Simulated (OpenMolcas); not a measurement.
# GaCl3 (gallium trichloride (monomer)) at 6 levels

Wanted: a comparison of 6 runs (B3LYP/6-31G*, B3LYP/aug-cc-pVDZ, BHLYP/aug-cc-pVDZ, BLYP/aug-cc-pVDZ, SVWN5/aug-cc-pVDZ, revPBE/aug-cc-pVDZ) of GaCl3 (gallium trichloride (monomer)). 

Program for the calculation: OpenMolcas 26.06.

1 further run of the same task is left out (set aside as unsound or not needed).

## 1. The molecule

GaCl3: 4 atoms, total charge 0, spin state singlet. SMILES: `[Cl][Ga]([Cl])[Cl]`. The shape is that of a PBE0-D4/def2-TZVP optimisation.

Bond lengths: Cl1–Ga2 2.112 Å, Ga2–Cl3 2.112 Å, Ga2–Cl4 2.112 Å. Angles: Cl1–Ga2–Cl3 120.0°, Cl1–Ga2–Cl4 120.0°, Cl3–Ga2–Cl4 120.0°.

## 2. Energy and gradient at B3LYP/6-31G(d) (spherical functions) (run 1)

The input, job.input:

```
&gateway
 baslib=$CurrDir
 basisset
 Cl.6-31Gs....
 Cl1 0.866700 0.371400 1.887500 angstrom
 Cl3 -0.090300 -1.995000 -0.731600 angstrom
 Cl4 -0.734700 1.578300 -1.171100 angstrom
 End of Basis
 basisset
 Ga.6-31Gs....
 Ga2 0.013800 -0.015100 -0.005100 angstrom
 End of Basis

&seward
 gridinput
 Grid=UltraFine
 End of Grid

&scf
 ksdft=B3LYP
 thresholds=1e-10 1e-07 1e-07 1e-05
 prorbitals=1 1

&alaska
```

The basis set 6-31G* is read from a file made from the Basis Set Exchange's data (not shown).

On the command line:

```bash
$ export MOLCAS_MEM=1860
$ pymolcas job.input > job.log
```

Output:

```text
--- Start Module: gateway ---
[...]
--- Stop Module: gateway /rc=_RC_ALL_IS_WELL_ ---
[...]
      Basis functions           86
[...]
--- Start Module: scf ---
[...]
       Convergence after  14 Iterations
[...]
::    Total KS-DFT energy                           -3305.3651073451
[...]
      Total spin, S                                     0.0000000000
[...]
      Total electronic charge=   82.000000
      Total            charge=   -0.000000
[...]
      Dipole Moment (debye):
      Origin of the operator (angstrom)=    0.0139   -0.0151   -0.0051
                   X= -4.0244E-04               Y= -5.3477E-05               Z= -2.5226E-04           Total=  4.7797E-04
      Quadrupole Moment (debye*angstrom):
[...]
--- Stop Module: scf /rc=_RC_ALL_IS_WELL_ ---
[...]
--- Start Module: alaska ---
[...]
 *              Molecular gradients               *
 **************************************************
  Irreducible representation: a
 ------------------------------------------------------------------------------------------
                              X                       Y                       Z
 ------------------------------------------------------------------------------------------
  CL1              -3.93648026755145E-03   -1.78522994751873E-03   -8.73881537292220E-03
  CL3               4.83722852045343E-04    9.14235950079956E-03    3.35771015631181E-03
  CL4               3.45730433111413E-03   -7.35312676605560E-03    5.38411167104869E-03
  GA2              -4.54691558619477E-06   -4.00278726813547E-06   -3.00645434149916E-06
 ------------------------------------------------------------------------------------------
--- Stop Module: alaska /rc=_RC_ALL_IS_WELL_ ---
[...]
```

It took 25 s on 1 thread of Arm Neoverse V1, shared host; peak memory 0.47 GiB.

## 3. Energy and forces at B3LYP/aug-cc-pVDZ (run 2)

The input, geom.xyz:

```xyz
4

Cl     0.866700     0.371400     1.887500
Ga     0.013800    -0.015100    -0.005100
Cl    -0.090300    -1.995000    -0.731600
Cl    -0.734700     1.578300    -1.171100
```

The input, job.input:

```
* Cl3Ga Kohn-Sham DFT

&GATEWAY
  BASLIB
  $CurrDir
  COORD
  geom.xyz
  BASIS
  aug-cc-pVDZ
  GROUP
  NoSym

&SEWARD
  GRIDINPUT
  Grid=UltraFine
  End of Grid

&SCF
  KSDFT
  B3LYP
  THRESHOLDS
  1e-10 1e-07 1e-07 1e-05
  PRORBITALS
  1 1

&ALASKA
```

The basis set aug-cc-pVDZ is read from a file made from the Basis Set Exchange's data (not shown).

On the command line:

```bash
$ export MOLCAS_MEM=1860
$ pymolcas job.input > job.log
```

Output:

```text
--- Start Module: gateway ---
[...]
--- Stop Module: gateway /rc=_RC_ALL_IS_WELL_ ---
[...]
      Basis functions          117
[...]
--- Start Module: scf ---
[...]
       Convergence after  10 Iterations
[...]
::    Total KS-DFT energy                           -3305.6956701905
[...]
      Total spin, S                                     0.0000000000
[...]
      Total electronic charge=   82.000000
      Total            charge=   -0.000000
[...]
      Dipole Moment (debye):
      Origin of the operator (angstrom)=    0.0139   -0.0151   -0.0051
                   X= -3.9148E-04               Y= -4.8065E-05               Z= -2.4616E-04           Total=  4.6493E-04
      Quadrupole Moment (debye*angstrom):
[...]
--- Stop Module: scf /rc=_RC_ALL_IS_WELL_ ---
[...]
--- Start Module: alaska ---
[...]
 *              Molecular gradients               *
 **************************************************
  Irreducible representation: a
 ------------------------------------------------------------------------------------------
                              X                       Y                       Z
 ------------------------------------------------------------------------------------------
  CL1              -4.84245867498956E-03   -2.19893942007943E-03   -1.07503077577746E-02
  GA2              -5.11279034718769E-06   -3.63466016494438E-06   -3.74566453551287E-06
  CL3               5.95020652858214E-04    1.12512693240632E-02    4.13209935444314E-03
  CL4               4.25255081250597E-03   -9.04869524375584E-03    6.62195406788868E-03
 ------------------------------------------------------------------------------------------
--- Stop Module: alaska /rc=_RC_ALL_IS_WELL_ ---
[...]
```

Wall time 44 s (1 thread of Arm Neoverse V1, shared host); peak memory 0.72 GiB.

Runs 3 to 5 aren't shown in full; the table further down has their settings and results.

## 4. Energy and gradient at revPBE/aug-cc-pVDZ (run 6)

geom.xyz is that of step 3.

The input, calc.inp:

```
* Cl3Ga Kohn-Sham DFT
>>> EXPORT MOLCAS_PRINT=2
&gateway
baslib = $CurrDir
coord = geom.xyz
basis = aug-cc-pVDZ
group = NoSym
&seward
gridinput
Grid=UltraFine
End of Grid
&scf
ksdft = revPBE
thresholds = 1e-10 1e-07 1e-07 1e-05
prorbitals = 1 1
&alaska
```

The basis set aug-cc-pVDZ is read from a file made from the Basis Set Exchange's data (not shown).

On the command line:

```bash
$ export MOLCAS_MEM=1860
$ pymolcas calc.inp > calc.log
```

Output:

```text
--- Start Module: gateway ---
[...]
--- Stop Module: gateway /rc=_RC_ALL_IS_WELL_ ---
[...]
      Basis functions          117
[...]
--- Start Module: scf ---
[...]
       Convergence after  12 Iterations
[...]
::    Total KS-DFT energy                           -3305.2051818722
[...]
      Total spin, S                                     0.0000000000
[...]
      Total electronic charge=   82.000000
      Total            charge=   -0.000000
[...]
      Dipole Moment (debye):
      Origin of the operator (angstrom)=    0.0139   -0.0151   -0.0051
                   X= -3.6580E-04               Y= -5.1874E-05               Z= -2.3654E-04           Total=  4.3869E-04
      Quadrupole Moment (debye*angstrom):
[...]
--- Stop Module: scf /rc=_RC_ALL_IS_WELL_ ---
[...]
--- Start Module: alaska ---
[...]
 *              Molecular gradients               *
 **************************************************
  Irreducible representation: a
 ------------------------------------------------------------------------------------------
                              X                       Y                       Z
 ------------------------------------------------------------------------------------------
  CL1              -6.33167541915824E-03   -2.87505811455979E-03   -1.40550645407984E-02
  GA2              -4.16927118122683E-06   -3.46524131219887E-06   -3.14851730246488E-06
  CL3               7.76635764261790E-04    1.47105202617155E-02    5.40103749269960E-03
  CL4               5.55920892613315E-03   -1.18319969058192E-02    8.65717556542123E-03
 ------------------------------------------------------------------------------------------
--- Stop Module: alaska /rc=_RC_ALL_IS_WELL_ ---
[...]
```

Run time: 47 s. Hardware: 1 thread of Arm Neoverse V1, shared host; peak memory 0.72 GiB.

## 5. Overview of the runs

```tsv
run	level	energy (Eh)	dipole moment (D)	HOMO energy (eV)	LUMO energy (eV)	wall time
1	B3LYP/6-31G* (spherical functions)	-3305.365107	0.00	-9.12	-2.41	25 s
2	B3LYP/aug-cc-pVDZ	-3305.695670	0.00	-9.20	-2.49	44 s
3	BHLYP/aug-cc-pVDZ	-3305.589892	0.00	-10.77	-1.32	48 s
4	BLYP/aug-cc-pVDZ	-3305.658632	0.00	-7.90	-3.03	49 s
5	SVWN5/aug-cc-pVDZ	-3298.145197	0.00	-8.21	-3.36	39 s
6	revPBE/aug-cc-pVDZ	-3305.205182	0.00	-8.03	-2.97	47 s
```

## 6. Summary of results

```
                       quantity           value
            run 6: total energy  -3305.20518 Eh
           run 6: dipole moment          0.00 D
             run 6: HOMO energy        -8.03 eV
             run 6: LUMO energy        -2.97 eV
           run 6: HOMO–LUMO gap         5.06 eV
run 6: largest force on an atom      0.807 eV/Å
```

What this shows: The HOMO–LUMO gap runs from 4.85 eV (SVWN5/aug-cc-pVDZ) to 9.44 eV (BHLYP/aug-cc-pVDZ). Totals of different functionals can't be ranked against each other. All runs together took 4.2 min, the longest 49 s.
